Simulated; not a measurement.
# P4 sheet: levels of theory

Aim: for P4 sheet, compare levels of theory; the runs are relaxing the atoms and single point.

Method: DFT PBE+D3(BJ), scalar-relativistic, plane waves, PAW, and further levels as typed in the inputs.

## Step 1: The system as given

The structure is orthorhombic, space group Pmna (No. 53). Conventional cell: a = 3.314 Å, b = 18.131 Å, c = 4.376 Å, α = 90.00°, β = 90.00°, γ = 90.00°. P (site symmetry m) is surrounded by 3 P at 2.22 to 2.24 Å.

Structure file:

```cif
data_structure
_symmetry_space_group_name_H-M 'P 1'
_symmetry_Int_Tables_number 1
_cell_length_a 3.3136
_cell_length_b 4.3763
_cell_length_c 18.1308
_cell_angle_alpha 90.000
_cell_angle_beta 90.000
_cell_angle_gamma 90.000
_cell_volume 262.92
loop_
_atom_site_label
_atom_site_type_symbol
_atom_site_fract_x
_atom_site_fract_y
_atom_site_fract_z
_atom_site_occupancy
P1 P 0.00000 0.08056 0.55876 1
P2 P 0.00000 0.91944 0.44124 1
P3 P 0.50000 0.58056 0.44124 1
P4 P 0.50000 0.41944 0.55876 1
```

## Step 2: Relaxing the atoms: P4 sheet, no spin

File input.yaml:

```yaml
crystal:
  lattice:
    - [3.3136, 0.0, 0.0]
    - [0.0, 4.3763, 0.0]
    - [0.0, 0.0, 18.13080608]
  atoms:
    - { symbol: P, position: [0.0, 0.08056, 0.5587620338] }
    - { symbol: P, position: [0.0, 0.91944, 0.4412379662] }
    - { symbol: P, position: [0.5, 0.58056, 0.4412379662] }
    - { symbol: P, position: [0.5, 0.41944, 0.5587620338] }
  periodic: [true, true, false]
scf:
  occupations: { method: gaussian, width: 0.02 }
  n_extra_bands: 6
output:
  forces: true
  stress: false
  write_density: true
  write_potential: true
  elf: true
  volumetric_format: npy
kpoints:
  mp_grid: { grid: [12, 9, 1] }
hamiltonian:
  xc: pbe
  dispersion: d3bj
relax:
  f_tol: 0.004
  max_steps: 100
```

On the command line:

```console
$ dft run input.yaml --threads 4 --pin off --max-ram 14336MiB --backend cpu --events-out ev --progress --plain --runs-dir out
```

Standard output:

```text
Warning: crystal.periodic: the lattice vector that does not repeat stood 0.000° off the slab's normal, 18.131 Å along it as the deck builds it. The run solves the slab on a vector along the normal, 28.062 Å long, with every atom where it was (on the deck's vector they left 16.00 Å outside them, and the widest stretch free of ions among them is 2.13 Å). A fractional position that the run reports is one of the run's cell, which starts as this one, and not of the deck's: it goes into a deck with that cell's vectors. The slab on that cell runs as it stands in a deck that lists each atom with its symbol and moment, types crystal.periodic and leaves out crystal.checkpoint, crystal.saddle_side, crystal.structure_sha256, crystal.space_group, crystal.setting, crystal.reduce_to_primitive, crystal.supercell, crystal.defects and each atom's wyckoff. Where those keys changed the vectors of the plane, lay the indices of each lattice_plane and lattice_line anew on these rows. Along the normal they count this vector already. An outside_sphere can name other atoms there (type this run's as sites). In the order of the run's atom list the slab is: crystal.lattice: [[3.3136, 0.0, 0.0], [0.0, 4.3763, 0.0], [0.0, 0.0, 28.061612158776825]]; position: [0.0, 0.08056, 0.3610201018520454]; position: [0.0, 0.9194400000000001, 0.2850869705931573]; position: [0.49999999999999994, 0.58056, 0.2850869705931573]; position: [0.49999999999999994, 0.41944, 0.3610201018520454];
Warning: RAYON_NUM_THREADS=4 ignored (pool sized by the plan → 4); use --threads N
crystal.periodic: the lattice vector that does not repeat stood 0.000° off the slab's normal, 18.131 Å along it as the deck builds it. The run solves the slab on a vector along the normal, 28.062 Å long, with every atom where it was (on the deck's vector they left 16.00 Å outside them, and the widest stretch free of ions among them is 2.13 Å). A fractional position that the run reports is one of the run's cell, which starts as this one, and not of the deck's: it goes into a deck with that cell's vectors. The slab on that cell runs as it stands in a deck that lists each atom with its symbol and moment, types crystal.periodic and leaves out crystal.checkpoint, crystal.saddle_side, crystal.structure_sha256, crystal.space_group, crystal.setting, crystal.reduce_to_primitive, crystal.supercell, crystal.defects and each atom's wyckoff. Where those keys changed the vectors of the plane, lay the indices of each lattice_plane and lattice_line anew on these rows. Along the normal they count this vector already. An outside_sphere can name other atoms there (type this run's as sites). In the order of the run's atom list the slab is: crystal.lattice: [[3.3136, 0.0, 0.0], [0.0, 4.3763, 0.0], [0.0, 0.0, 28.061612158776825]]; position: [0.0, 0.08056, 0.3610201018520454]; position: [0.0, 0.9194400000000001, 0.2850869705931573]; position: [0.49999999999999994, 0.58056, 0.2850869705931573]; position: [0.49999999999999994, 0.41944, 0.3610201018520454];
scf.n_extra_bands = 6 over 10 filled bands (N_el = 20.0): the run solves 16 bands
Engine: dft, x86_64-unknown-linux-gnu
Pseudopotentials: kind: paw
Pseudopotential: P, paw, valence charge 5, recommended cutoff 420 eV (normal), P.paw
Functional definition: PBE
  parameter kappa = 0.804
  parameter beta = 0.06672455060314922
  exchange = pbe_x(kappa = kappa, mu = beta*pi^2/3)
  correlation = pbe_c(beta = beta)
Crystal: 4 atoms, lattice volume = 406.930 Å³
Basis set: ecut = 420 eV, 7997 PW (Γ), exchange–correlation on 48×60×384 points (8 copies of the dense FFT grid, shifted against one another)
Bands: 16, of which v1, the nominal top of the filled ones, is band 10 counted from 1 (9 counted from 0)
Symmetry: 8 space group operations
Space group: Pmna (ITA 53), of the structure as read, at distance tolerance 7.4e-5 Å
k-points: 35 of 108
Non-local potential: P, projectors of the file, l = 0: 2, l = 1: 2, l = 2: 2
PAW form: soft (Blöchl's): semilocal exchange-correlation on the pseudo side does not see the compensation charge
PAW one-centre angular grid: P, 110 points (default); XC on 64 Gauss nodes
Initial density: superposition of atomic densities (neutral atoms: chi_scale 0, normalization atom), corrected by the library's trained network
Initial wavefunctions: pseudopotential atomic-orbital guess
Functional: x = pbe(κ = 0.804, μ = 0.2195149727645171), c = pbe(β = 0.06672455060314922)
SCF iter   1: F=—  HF=-3023.621476 eV  |F-HF|=—  |Δ(HF+E_count)|=         —  Δρ=1.22e-3  dr2=6.74e-3  ethr=1.77e-3  ⟨swp⟩=14.6  Hψ=6296  notcnv=0
preconditioner: auto → Resta (q_TF=auto, 1.651 Å⁻¹)  ε∞=1.7  [insulator: Δε(μ)=0.670 eV  Ē_g=9.520 eV  σ=0.020 eV  W_gap=1.00  n_scr=28 (ndim 8)  ℏωp=8.2 eV  f_vac=0.761  D(μ)=0.00/eV (n_scr^D=0)  ε∞_Penn≈1.7  vacuum switching on, ρ_ref=6.6e-3 e/Å³]
SCF iter   2: F=—  HF=-3023.620587 eV  |F-HF|=—  |Δ(HF+E_count)|=   8.89e-4  Δρ=5.20e-4  dr2=7.19e-4  ethr=3.37e-5  ⟨swp⟩=4.1  Hψ=1756  notcnv=0  defer=65
SCF iter   3: F=—  HF=-3023.620715 eV  |F-HF|=—  |Δ(HF+E_count)|=   1.28e-4  Δρ=1.83e-4  dr2=1.13e-4  ethr=3.59e-6  ⟨swp⟩=2.6  Hψ=924  notcnv=0  defer=65
SCF iter   4: F=—  HF=-3023.620809 eV  |F-HF|=—  |Δ(HF+E_count)|=   9.35e-5  Δρ=4.81e-5  dr2=7.69e-6  ethr=5.66e-7  ⟨swp⟩=2.8  Hψ=957  notcnv=0  defer=65
iter 5 did not close the SCF: its close was put off for the readings that it lacked (scf_convergence_deferred on its scf_iter line)
SCF iter   5: F=-3023.620818 eV  HF=-3023.620818 eV  |F-HF|=3.07e-7  |Δ(HF+E_count)|=   8.79e-6  Δρ=9.65e-6  dr2=2.39e-7  ethr=3.85e-8  ⟨swp⟩=3.1  Hψ=1084  notcnv=0  defer=65
SCF iter   6: F=-3023.620818 eV  HF=-3023.620818 eV  |F-HF|=1.62e-9  |Δ(HF+E_count)|=   3.26e-7  Δρ=6.62e-7  dr2=1.59e-9  ethr=1.20e-9  ⟨swp⟩=11.7  Hψ=5268  notcnv=0
SCF 1 converged in 6 iterations: F = -3023.620818 eV  dr2 = 1.59e-9
relax step   1: F+E_penalty+E_count = -3023.62081789 eV  Δ(F+E_penalty+E_count) = +0.000e0 eV  max|allowed force component| = 8.183e-3 eV/Å  Δτ_max = 0.0000 Å  (6 SCF iters, dr2 threshold 4.00e-7 eV, accepted)
Initial density: handed on by an earlier stage of this run
Initial wavefunctions: those handed on with the density
iter 1 solved again at ethr=1.50e-9 eV; its pass at ethr=3.10e-3 eV (dr2=3.01e-7 eV) is discarded
SCF iter   1: F=—  HF=-3023.620809 eV  |F-HF|=—  |Δ(HF+E_count)|=         —  Δρ=1.14e-5  dr2=4.12e-7  ethr=1.50e-9  ⟨swp⟩=4.5  Hψ=2864  notcnv=0  defer=65
preconditioner: auto → Resta (q_TF=auto, 1.651 Å⁻¹)  ε∞=1.7  [insulator: Δε(μ)=0.676 eV  Ē_g=9.529 eV  σ=0.020 eV  W_gap=1.00  n_scr=28 (ndim 8)  ℏωp=8.2 eV  f_vac=0.757  D(μ)=0.00/eV (n_scr^D=0)  ε∞_Penn≈1.7  vacuum switching on, ρ_ref=6.6e-3 e/Å³]
SCF iter   2: F=—  HF=-3023.620825 eV  |F-HF|=—  |Δ(HF+E_count)|=   1.60e-5  Δρ=5.27e-6  dr2=6.81e-8  ethr=1.50e-9  ⟨swp⟩=2.5  Hψ=865  notcnv=0  defer=65
SCF iter   3: F=-3023.620825 eV  HF=-3023.620825 eV  |F-HF|=3.35e-9  |Δ(HF+E_count)|=   2.75e-9  Δρ=1.43e-6  dr2=8.36e-9  ethr=8.00e-11  ⟨swp⟩=12.9  Hψ=4579  notcnv=0
SCF 2 converged in 3 iterations: F = -3023.620825 eV  dr2 = 8.36e-9
relax step   2: F+E_penalty+E_count = -3023.62082455 eV  Δ(F+E_penalty+E_count) = -6.660e-6 eV  max|allowed force component| = 3.492e-3 eV/Å  Δτ_max = 0.0003 Å  (3 SCF iters, accepted)
NSCF: frozen V_eff on 35 k-points
the band table was solved once a step of the walk had ended and its energy, with any forces and stress, was formed, with the checks that follow a solve (5986 applications of the Hamiltonian). They found nothing against the state; the energy, forces and stress were not computed again (output.eigenvalues in the input reference)
SCF converged after 3 iterations
Free energy (F): -3023.620825 eV
Harris-Foulkes:  -3023.620825 eV  (|F-HF|=3.35e-9)
Internal energy: -3023.620825 eV  (E = F + TS)
E sigma→0 (E₀):  -3023.620825 eV
Fermi energy:    -4.525334 eV
--- Per-component energies (eV) ---
  E_band       = -222.171877
  E_kinetic    = 280.086025
  E_local      = -14289.120358  (includes V_loc(G=0)·N_el)
  E_nonlocal   = 135.730207
  E_hartree    = 6961.415635
  E_xc         = -244.899509
  E_vxc        = -241.563219  (∫ρ·V_xc dr)
  E_paw        = -2277.342819  (= ΣΔE_a)
  E_vpaw       = -30.133236  (= ΣTr[D̂ρ^β])
  E_aug_tail   = 0.000012  (compensation charges beyond the density's cutoff)
  E_ewald      = 6411.508472
  E_disp       = -0.998488  (pairwise vdW)
  E_smearing   = -0.000000  (= −TS)
  E_closure    = 0.000000  (closes the sum)
  Σ components = -3023.620825   (vs F -3023.620825, Δ=0.00e0)
--- Forces (eV/Å), atoms counted from 1 ---
  atom   1  P     -0.00000000    -0.00155228    -0.00349183
  atom   2  P      0.00000000     0.00155228     0.00349183
  atom   3  P     -0.00000000    -0.00155228     0.00349183
  atom   4  P      0.00000000     0.00155228    -0.00349183
  max |Σ_I F_I| component: 0.00e0 eV/Å
--- Band table (eV; the first three rows and the last of 35) ---
  k-point 0: bands = ["-20.0877", "-17.4226", "-13.8467", "-10.6865", "-9.6037", "-9.3448", "-8.4737", "-6.7947", "-6.7397", "-4.8633", "-4.1874", "-3.4275", "-2.2553", "-1.4236 (-1.4236°)", "-0.5313", "-0.4940"]
  k-point 1: bands = ["-20.0183", "-17.4869", "-13.9598", "-10.9919", "-9.3285", "-9.2742", "-8.4187", "-6.7728", "-6.3923", "-5.3706", "-3.7435", "-3.3708", "-2.3889", "-1.5414 (-1.5414°)", "-0.3972", "-0.3547"]
  k-point 2: bands = ["-19.8136", "-17.7019", "-14.1178", "-11.7026", "-9.1618", "-8.4612", "-8.2586", "-6.8825", "-6.1458", "-5.5820", "-3.2696", "-3.0209", "-2.7603", "-1.7588", "-0.1202", "0.0383"]
  k-point 34: bands = ["-16.8316", "-16.8316", "-14.7150", "-14.7150", "-10.0394", "-10.0394", "-9.6660", "-9.6660", "-6.2637", "-6.2637", "-2.4723", "-2.4723", "-0.6952", "-0.6952", "0.9881", "0.9881"]
  ° read free of the cell's end (the report's vacuum.weakly_bound_levels)
--- Relaxed structure (2 steps of the walk, 2 accepted, 0 SCFs on fresh bases) ---
  F+E_penalty+E_count = -3023.62082455 eV   max|allowed force component| = 3.492e-3 eV/Å
  cell:  # Å, volume = 406.9301 Å³
    - [3.3136, 0.0, 0.0]
    - [0.0, 4.3763, 0.0]
    - [0.0, 0.0, 28.061612158776825]
  atoms:
    - { symbol: P, position: [4.797215736152515e-21, 0.08056064904199922, 0.361009897240457] }
    - { symbol: P, position: [-4.797215736152515e-21, 0.919439350958001, 0.28509717520474576] }
    - { symbol: P, position: [0.4999999999999999, 0.5805606490419992, 0.28509717520474576] }
    - { symbol: P, position: [0.4999999999999999, 0.4194393509580007, 0.361009897240457] }
```

Run time: 4.6 s. Hardware: 4 threads of Intel Xeon 6975P-C (Granite Rapids), shared host; peak memory 0.77 GiB.

The steps of the relaxation:

| step | E - E(step 1) (eV/cell) | largest force component (eV/Å) |
| --- | --- | --- |
| 1 | 0.0000 | 0.0082 |
| 2 | 0.0000 | 0.0035 |

Step 1 is the start.

Density in a lattice plane of the grid's cell (edges 4.38 and 28.06 Å, at 0.000 of the third edge), which holds P.

Values in e/Å³, 12 rows by 6 columns:
```
0.00 0.00 0.00 0.00 0.00 0.00
0.00 0.00 0.00 0.00 0.00 0.00
0.00 0.00 0.00 0.00 0.00 0.00
0.00 0.00 0.00 0.00 0.00 0.00
0.00 0.00 0.00 0.00 0.00 0.00
0.00 0.00 0.00 0.00 0.00 0.00
0.07 0.06 0.02 0.01 0.01 0.03
0.81 0.54 0.18 0.07 0.08 0.29
0.40 0.11 0.03 0.04 0.10 0.32
0.00 0.00 0.00 0.00 0.00 0.00
0.00 0.00 0.00 0.00 0.00 0.00
0.00 0.00 0.00 0.00 0.00 0.00
```
Columns run along the first of these edges and rows up along the second, over one cell in 6 and 12 even steps from the bottom left corner. Atoms in the plane (fractional): P at (0.08, 0.36), P at (0.92, 0.29).

ELF in the same plane.

Ten even steps from '0' (0.00) to '9' (0.96):
```
000000
000000
000000
000000
000000
000000
000000
000000
000000
000000
100000
971008
325007
560053
980017
200000
000000
000000
000000
000000
```
Columns run along the first of these edges and rows up along the second, over one cell in 6 and 20 even steps from the bottom left corner. Atoms in the plane (fractional): P at (0.08, 0.36), P at (0.92, 0.29).

Both are smooth fields of the valence electrons: close to the nuclei they are not physical.

Outside the cores ELF peaks at 0.98 beside P, off the lines to its neighbours, 0.9 Å from P; 0.89 on the P–P line, 1.0 Å from P.

## Step 3: Single point: LDA

It takes the final geometry of step 2.

File input.yaml:

```yaml
crystal:
  lattice:
    - [3.3136, 0.0, 0.0]
    - [0.0, 4.3763, 0.0]
    - [0.0, 0.0, 28.0616121588]
  atoms:
    - { symbol: P, position: [0.0, 0.080560649, 0.3610098972] }
    - { symbol: P, position: [0.0, 0.919439351, 0.2850971752] }
    - { symbol: P, position: [0.5, 0.580560649, 0.2850971752] }
    - { symbol: P, position: [0.5, 0.419439351, 0.3610098972] }
  periodic: [true, true, false]
scf:
  occupations: { method: gaussian, width: 0.01 }
  n_extra_bands: 6
output:
  eigenvalues: true
  eigenstates: { kpoints: [[0.0, 0.0, 0.0]], top_band: c7, e_range: [-3.5, 4] }
kpoints:
  mp_grid: { grid: [12, 9, 1] }
hamiltonian:
  xc: lda
```

On the command line:

```console
$ dft run input.yaml --threads 4 --pin off --max-ram 14336MiB --backend cpu --events-out ev --progress --plain --runs-dir out
```

Standard output:

```text
[... 28 lines left out ...]
SCF 1 converged in 6 iterations: F = -2903.458360 eV  dr2 = 6.43e-8
NSCF: frozen V_eff on 1 k-points
SCF converged after 6 iterations
Free energy (F): -2903.458360 eV
Harris-Foulkes:  -2903.458360 eV  (|F-HF|=3.62e-8)
Internal energy: -2903.458360 eV  (E = F + TS)
E sigma→0 (E₀):  -2903.458360 eV
Fermi energy:    -4.744865 eV
--- Per-component energies (eV) ---
  E_band       = -225.902056
  E_kinetic    = 280.770719
  E_local      = -14294.871532  (includes V_loc(G=0)·N_el)
  E_nonlocal   = 141.064479
  E_hartree    = 6960.973909
  E_xc         = -243.228938
  E_vxc        = -241.613680  (∫ρ·V_xc dr)
  E_paw        = -2160.144887  (= ΣΔE_a)
  E_vpaw       = -33.192158  (= ΣTr[D̂ρ^β])
  E_aug_tail   = 0.000013  (compensation charges beyond the density's cutoff)
  E_ewald      = 6411.508472
  E_core_change = 0.469406  (= ΣΔE_core)
  E_smearing   = -0.000000  (= −TS)
  E_closure    = 0.000000  (closes the sum)
  Σ components = -2903.458360   (vs F -2903.458360, Δ=0.00e0)
--- Band table (eV; the first three rows and the last of 35) ---
  k-point 0: bands = ["-20.2562", "-17.5895", "-14.0180", "-10.8828", "-9.8262", "-9.5215", "-8.6607", "-7.0203", "-6.9252", "-5.0416", "-4.4482", "-3.6971", "-2.5203", "-1.6514 (-1.6514°)", "-0.6544", "-0.5586"]
  k-point 1: bands = ["-20.1867", "-17.6529", "-14.1356", "-11.1845", "-9.5164", "-9.4933", "-8.6056", "-6.9579", "-6.6074", "-5.5644", "-3.9902", "-3.6426", "-2.6568", "-1.7703", "-0.4630", "-0.4623"]
  k-point 2: bands = ["-19.9815", "-17.8663", "-14.3016", "-11.8934", "-9.3600", "-8.6751", "-8.4452", "-7.0671", "-6.3416", "-5.7775", "-3.5254", "-3.2869", "-3.0385", "-1.9899", "-0.2155", "-0.1984"]
  k-point 34: bands = ["-16.9946", "-16.9946", "-14.8947", "-14.8947", "-10.2459", "-10.2459", "-9.8700", "-9.8700", "-6.4434", "-6.4434", "-2.7414", "-2.7414", "-0.9502", "-0.9502", "0.7057", "0.7057"]
  ° read free of the cell's end (the report's vacuum.weakly_bound_levels)
```

Wall time 2.7 s (4 threads of Intel Xeon 6975P-C (Granite Rapids), shared host); peak memory 0.72 GiB.

## Step 4: Single point: PBE

It takes the final geometry of step 2.

input.yaml: that of step 3 with these lines changed.

```diff
@@ -20,2 +20,2 @@
 hamiltonian:
-  xc: lda
+  xc: pbe
```

On the command line:

```console
$ dft run input.yaml --threads 4 --pin off --max-ram 14336MiB --backend cpu --events-out ev --progress --plain --runs-dir out
```

Standard output:

```text
Warning: RAYON_NUM_THREADS=4 ignored (pool sized by the plan → 4); use --threads N
scf.n_extra_bands = 6 over 10 filled bands (N_el = 20.0): the run solves 16 bands
[... 8 set-up lines as earlier in the session ...]
Crystal: 4 atoms, lattice volume = 406.930 Å³
Basis set: ecut = 420 eV, 7997 PW (Γ)
Bands: 16, of which v1, the nominal top of the filled ones, is band 10 counted from 1 (9 counted from 0)
[... 2 set-up lines as earlier in the session ...]
k-points: 35 of 108
[... 6 set-up lines as earlier in the session ...]
SCF iter   1: F=—  HF=-3022.623027 eV  |F-HF|=—  |Δ(HF+E_count)|=         —  Δρ=1.22e-3  dr2=6.78e-3  ethr=1.77e-3  ⟨swp⟩=14.6  Hψ=6275  notcnv=0
preconditioner: auto → Resta (q_TF=auto, 1.651 Å⁻¹)  ε∞=1.7  [insulator: Δε(μ)=0.673 eV  Ē_g=9.521 eV  σ=0.010 eV  W_gap=1.00  n_scr=28 (ndim 8)  ℏωp=8.2 eV  f_vac=0.761  D(μ)=0.00/eV (n_scr^D=0)  ε∞_Penn≈1.7  vacuum switching on, ρ_ref=6.6e-3 e/Å³]
SCF iter   2: F=—  HF=-3022.622124 eV  |F-HF|=—  |Δ(HF+E_count)|=   9.03e-4  Δρ=5.18e-4  dr2=7.13e-4  ethr=3.39e-5  ⟨swp⟩=4.3  Hψ=1760  notcnv=0  defer=65
SCF iter   3: F=—  HF=-3022.622263 eV  |F-HF|=—  |Δ(HF+E_count)|=   1.39e-4  Δρ=1.83e-4  dr2=1.13e-4  ethr=3.56e-6  ⟨swp⟩=2.7  Hψ=1076  notcnv=0  defer=65
SCF iter   4: F=—  HF=-3022.622314 eV  |F-HF|=—  |Δ(HF+E_count)|=   5.11e-5  Δρ=4.80e-5  dr2=7.79e-6  ethr=5.65e-7  ⟨swp⟩=2.8  Hψ=963  notcnv=0  defer=65
SCF iter   5: F=—  HF=-3022.622354 eV  |F-HF|=—  |Δ(HF+E_count)|=   4.04e-5  Δρ=9.67e-6  dr2=2.41e-7  ethr=3.90e-8  ⟨swp⟩=3.1  Hψ=1098  notcnv=0  defer=65
SCF iter   6: F=-3022.622354 eV  HF=-3022.622354 eV  |F-HF|=2.43e-10  |Δ(HF+E_count)|=   2.95e-7  Δρ=6.89e-7  dr2=1.75e-9  ethr=5.00e-10  ⟨swp⟩=11.6  Hψ=2792  notcnv=0
SCF 1 converged in 6 iterations: F = -3022.622354 eV  dr2 = 1.75e-9
NSCF: frozen V_eff on 1 k-points
SCF converged after 6 iterations
Free energy (F): -3022.622354 eV
Harris-Foulkes:  -3022.622354 eV  (|F-HF|=2.43e-10)
Internal energy: -3022.622354 eV  (E = F + TS)
E sigma→0 (E₀):  -3022.622354 eV
Fermi energy:    -4.525331 eV
--- Per-component energies (eV) ---
  E_band       = -222.172062
  E_kinetic    = 280.086221
  E_local      = -14289.119881  (includes V_loc(G=0)·N_el)
  E_nonlocal   = 135.730348
  E_hartree    = 6961.414893
  E_xc         = -244.899582
  E_vxc        = -241.563417  (∫ρ·V_xc dr)
  E_paw        = -2277.342838  (= ΣΔE_a)
  E_vpaw       = -30.133255  (= ΣTr[D̂ρ^β])
  E_aug_tail   = 0.000012  (compensation charges beyond the density's cutoff)
  E_ewald      = 6411.508472
  E_smearing   = -0.000000  (= −TS)
  E_closure    = 0.000000  (closes the sum)
  Σ components = -3022.622354   (vs F -3022.622354, Δ=0.00e0)
--- Band table (eV; the first three rows and the last of 35) ---
  k-point 0: bands = ["-20.0877", "-17.4227", "-13.8467", "-10.6865", "-9.6037", "-9.3448", "-8.4737", "-6.7947", "-6.7398", "-4.8633", "-4.1874", "-3.4275", "-2.2553", "-1.4236 (-1.4236°)", "-0.5314", "-0.4944"]
  k-point 1: bands = ["-20.0183", "-17.4869", "-13.9597", "-10.9920", "-9.3285", "-9.2742", "-8.4187", "-6.7728", "-6.3923", "-5.3706", "-3.7434", "-3.3708", "-2.3889", "-1.5414 (-1.5414°)", "-0.3976", "-0.3552"]
  k-point 2: bands = ["-19.8136", "-17.7019", "-14.1177", "-11.7026", "-9.1618", "-8.4612", "-8.2586", "-6.8826", "-6.1458", "-5.5820", "-3.2696", "-3.0208", "-2.7603", "-1.7588", "-0.1205", "0.0383"]
  k-point 34: bands = ["-16.8316", "-16.8316", "-14.7150", "-14.7150", "-10.0394", "-10.0394", "-9.6660", "-9.6660", "-6.2637", "-6.2637", "-2.4723", "-2.4723", "-0.6952", "-0.6952", "0.9881", "0.9881"]
  ° read free of the cell's end (the report's vacuum.weakly_bound_levels)
```

It took 2.7 s on 4 threads of Intel Xeon 6975P-C (Granite Rapids), shared host; peak memory 0.73 GiB.

(Part 1 of 2 ends here.)
